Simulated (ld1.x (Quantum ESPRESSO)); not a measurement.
**Pseudopotential generation for erbium: TM, LDA (PW92)**

Task: generate the file, and judge it by its errors in other configurations, its logarithmic derivatives, its ghosts and its cutoff.

Method: ld1.x (Quantum ESPRESSO) 7.5, LDA (PW92), scalar-relativistic.

## 1. The atom and the settings

The settings as typed:

```json
{
 "element": "erbium (Er, Z = 68)",
 "type": "norm-conserving Troullier–Martins (Kleinman–Bylander form)",
 "frozen core": "[Kr] 4d10",
 "valence charge": "22",
 "reference configuration": "4f11 5s2 5p6 5d0 6s0 6p0 (charge +3)",
 "partial waves": "5s (bound): rc 1.30 bohr; 5d (bound, empty): rc 3.15 bohr; 4f (bound): rc 1.30 bohr; 5p (bound): rc 1.65 bohr",
 "local potential": "the p channel",
 "core correction": "Bessel-smoothed model core inside 0.90 bohr"
}
```

The nodes and maxima of the atom's own shells, from an earlier all-electron run, set the scale for the radii.

All-electron outer shells of the reference configuration (LDA (PW92), scalar-relativistic, ld1.x):

```csv
shell,level (eV),outermost node (bohr),outermost maximum (bohr)
4p,-347.52,0.27,0.49
4d,-198.60,0.25,0.51
5s,-82.28,0.60,1.10
5p,-55.64,0.65,1.26
4f,-35.79,–,0.51
5d,-25.20,0.72,1.72
6s,-23.65,1.45,2.70
6p,-17.56,1.70,3.22
```

## 2. Generating the potential

Contents of Er.in:

```
 &input
   title='Er', zed=68., rel=1, dft='PW', iswitch=3,
   config='[Xe] 4f11 5d0 6s0 6p0',
   nld=4, rlderiv=3.40, eminld=-8.0, emaxld=5.0, deld=0.04
 /
 &inputp
   pseudotype=2, tm=.true., lloc=1,
   nlcc=.true., new_core_ps=.true., rcore=0.90,
   file_pseudopw='Er.UPF', file_wfcaegen='ae.wfc', file_wfcncgen='nc.wfc', file_beta='beta', file_chi='chi'
 /
4
5S  1  0   2.00   0.00  1.30  1.30  0.0
5D  3  2   0.00   0.00  3.15  3.15  0.0
4F  4  3  11.00   0.00  1.30  1.30  0.0
5P  2  1   6.00   0.00  1.65  1.65  0.0
 &test
   configts(1)='4f11 5s2 5p6 5d0 6s0 6p0'
 /
```

Command:

```bash
ld1.x < Er.in > Er.out
```

The output, Er.out (without the banner and most projector matrices):

```text
     Program LD1 v.7.5
     --------------------------- All-electron run ----------------------------

     Er
     scalar relativistic calculation

     atomic number is 68.00
     dft =PW   lsd =0 sic =0 latt =0  beta=0.20 tr2=1.0E-14
     Exchange-correlation= PW
                           (   1   4   0   0   0   0   0)
     mesh =1267 r(mesh) = 100.03222 a.u. xmin = -7.00 dx = 0.01250
     1 Ry =  13.60569312 eV, c = 137.03599908

     n l     nl                  e(Ry)          e(Ha)          e(eV)
     1 0     1S 1( 2.00)     -4215.7655     -2107.8828    -57358.4117
     2 0     2S 1( 2.00)      -710.3606      -355.1803     -9664.9483
     2 1     2P 1( 6.00)      -628.8038      -314.4019     -8555.3119
     3 0     3S 1( 2.00)      -161.0705       -80.5352     -2191.4751
     3 1     3P 1( 6.00)      -136.2654       -68.1327     -1853.9850
     4 0     4S 1( 2.00)       -33.7126       -16.8563      -458.6832
     4 1     4P 1( 6.00)       -25.5423       -12.7711      -347.5204
     3 2     3D 1(10.00)      -105.1590       -52.5795     -1430.7613
     5 0     5S 1( 2.00)        -6.0478        -3.0239       -82.2842
     5 1     5P 1( 6.00)        -4.0898        -2.0449       -55.6451
     4 2     4D 1(10.00)       -14.5968        -7.2984      -198.5989
     4 3     4F 1(11.00)        -2.6307        -1.3154       -35.7926
     5 2     5D 1( 0.00)        -1.8523        -0.9262       -25.2019
     6 0     6S 1( 0.00)        -1.7386        -0.8693       -23.6555
     6 1     6P 1( 0.00)        -1.2903        -0.6452       -17.5560

     final scf error:  3.5E-15 reached in  27 iterations

     Etot =  -26152.887813 Ry,  -13076.443907 Ha, -355828.165869 eV

     Ekin =   28351.531493 Ry,   14175.765747 Ha,  385742.237067 eV
     Encl =  -64047.639510 Ry,  -32023.819755 Ha, -871412.528423 eV
     Eh   =   10079.826964 Ry,    5039.913482 Ha,  137143.032403 eV
     Exc  =    -536.606761 Ry,    -268.303380 Ha,   -7300.906916 eV

     normalization and overlap integrals

     s(1S/1S) =  1.000000  <r> =   0.0204  <r2> =    0.0006  r(max) =   0.0128
     s(2S/2S) =  1.000000  <r> =   0.0865  <r2> =    0.0088  r(max) =   0.0728
     s(2P/2P) =  1.000000  <r> =   0.0767  <r2> =    0.0072  r(max) =   0.0596
     s(3S/3S) =  1.000000  <r> =   0.2256  <r2> =    0.0581  r(max) =   0.2081
     s(3P/3P) =  1.000000  <r> =   0.2247  <r2> =    0.0585  r(max) =   0.2030
     s(4S/4S) =  1.000000  <r> =   0.5080  <r2> =    0.2914  r(max) =   0.4750
     s(4P/4P) =  1.000000  <r> =   0.5387  <r2> =    0.3303  r(max) =   0.4931
     s(3D/3D) =  1.000000  <r> =   0.2039  <r2> =    0.0488  r(max) =   0.1662
     s(5S/5S) =  1.000000  <r> =   1.2279  <r2> =    1.6947  r(max) =   1.0975
     s(5P/5P) =  1.000000  <r> =   1.4324  <r2> =    2.3220  r(max) =   1.2592
     s(4D/4D) =  1.000000  <r> =   0.5824  <r2> =    0.3937  r(max) =   0.5120
     s(4F/4F) =  1.000000  <r> =   0.7660  <r2> =    0.7639  r(max) =   0.5056
     s(5D/5D) =  1.000000  <r> =   2.0651  <r2> =    4.9076  r(max) =   1.7211
     s(6S/6S) =  1.000000  <r> =   2.9247  <r2> =    9.5348  r(max) =   2.6993
     s(6P/6P) =  1.000000  <r> =   3.5049  <r2> =   13.7410  r(max) =   3.2155

     ------------------------ End of All-electron run ------------------------

     --------------------- Generating NC pseudopotential ---------------------

      Generating local pot.: lloc=1, matching radius rcloc =   1.6500

      Computing core charge for nlcc:

       r > 0.91 : true rho core
      Core charge pseudized with two Bessel functions
      Integrated core pseudo-charge :  19.49

      Wfc   5S  rcut= 1.291  Using Troullier-Martins method

      Wfc   5D  rcut= 3.176  Using Troullier-Martins method

      Wfc   4F  rcut= 1.291  Using Troullier-Martins method

     ------------------- End of pseudopotential generation -------------------

     [... the all-electron block is printed once more ...]


     Computing logarithmic derivative in   3.40165

       Warning: n=2, l=0 expected 1 nodes, found 2
       Setting wfc to zero for this iteration
       (This warning will only be printed once per wavefunction)

     Computing logarithmic derivative in   3.40165
     Computing the partial wave expansion
     R is outside the sphere for l=    0 j= 0.00
       no projector for channel:   1
     R is outside the sphere for l=    2 j= 0.00
     R is outside the sphere for l=    3 j= 0.00

     ---------------------- Testing the pseudopotential ----------------------

     Er
     scalar relativistic calculation

     atomic number is 68.00   valence charge is 22.00
     dft =PW   lsd =0 sic =0 latt =0  beta=0.20 tr2=1.0E-14
     mesh =1267 r(mesh) = 100.03222 xmin = -7.00 dx = 0.01250

     n l     nl             e AE (Ry)        e PS (Ry)    De AE-PS (Ry)
     4 3     4F   1(11.00)       -2.63071       -2.63071        0.00000
     1 0     5S   1( 2.00)       -6.04778       -6.04783        0.00005
     2 1     5P   1( 6.00)       -4.08984       -4.08986        0.00002
     3 2     5D   1( 0.00)       -1.85230       -1.85230        0.00000
     2 0     6S   1( 0.00)       -1.73864       -2.26024        0.52159  !
     3 1     6P   1( 0.00)       -1.29035       -1.29793        0.00758  !

     eps = 3.6E-15  iter = 11

     Etot =  -26152.887813 Ry,  -13076.443907 Ha, -355828.165869 eV
     Etotps =  -436.410880 Ry,    -218.205440 Ha,   -5937.672508 eV

     Ekin =     395.684824 Ry,     197.842412 Ha,    5383.566288 eV
     Encl =    -704.326255 Ry,    -352.163127 Ha,   -9582.846881 eV
     Ehrt =     312.314939 Ry,     156.157469 Ha,    4249.261211 eV
     Ecxc =    -112.814828 Ry,     -56.407414 Ha,   -1534.923935 eV
     (Ecc =     -64.420751 Ry,     -32.210376 Ha,    -876.488971 eV)
     Epseu=    -327.269559 Ry,    -163.634780 Ha,   -4452.729191 eV

     ---------------------- End of pseudopotential test ----------------------
```

Wall time 3.5 s (1 thread of Neoverse-N1, shared host). (Generation and the later configuration tests together.)

All-electron and pseudo partial waves u(r) = r·R(r), from the program's wave files:

```csv
r (bohr),5p AE,5p PS,5s AE,5s PS
0.158,0.3298,0.0262,0.3831,0.0617
0.315,-0.2769,0.1036,-0.3595,0.1468
0.473,-0.4587,0.2306,-0.4775,0.2854
0.630,-0.0498,0.3985,0.1202,0.4991
0.788,0.4273,0.5922,0.6843,0.7677
0.945,0.7576,0.7761,0.9880,0.9894
1.102,0.9248,0.9084,1.0696,1.0687
1.260,0.9679,0.9591,1.0136,1.0136
1.418,0.9306,0.9293,0.8898,0.8898
1.575,0.8495,0.8495,0.7450,0.7450
1.732,0.7485,0.7485,0.6035,0.6035
1.890,0.6423,0.6423,0.4766,0.4766
2.047,0.5411,0.5411,0.3701,0.3701
2.205,0.4484,0.4484,0.2828,0.2828
2.362,0.3675,0.3675,0.2140,0.2140
2.520,0.2977,0.2977,0.1601,0.1601
2.678,0.2391,0.2391,0.1188,0.1188
2.835,0.1908,0.1908,0.0877,0.0877
2.992,0.1514,0.1514,0.0644,0.0644
3.150,0.1193,0.1193,0.0469,0.0469
3.308,0.0935,0.0935,0.0340,0.0340
3.465,0.0731,0.0731,0.0246,0.0246
3.622,0.0569,0.0569,0.0178,0.0178
3.780,0.0441,0.0441,0.0128,0.0128
3.938,0.0341,0.0341,0.0091,0.0091
4.095,0.0263,0.0263,0.0065,0.0065
```

(Part 1 of 2 ends here.)
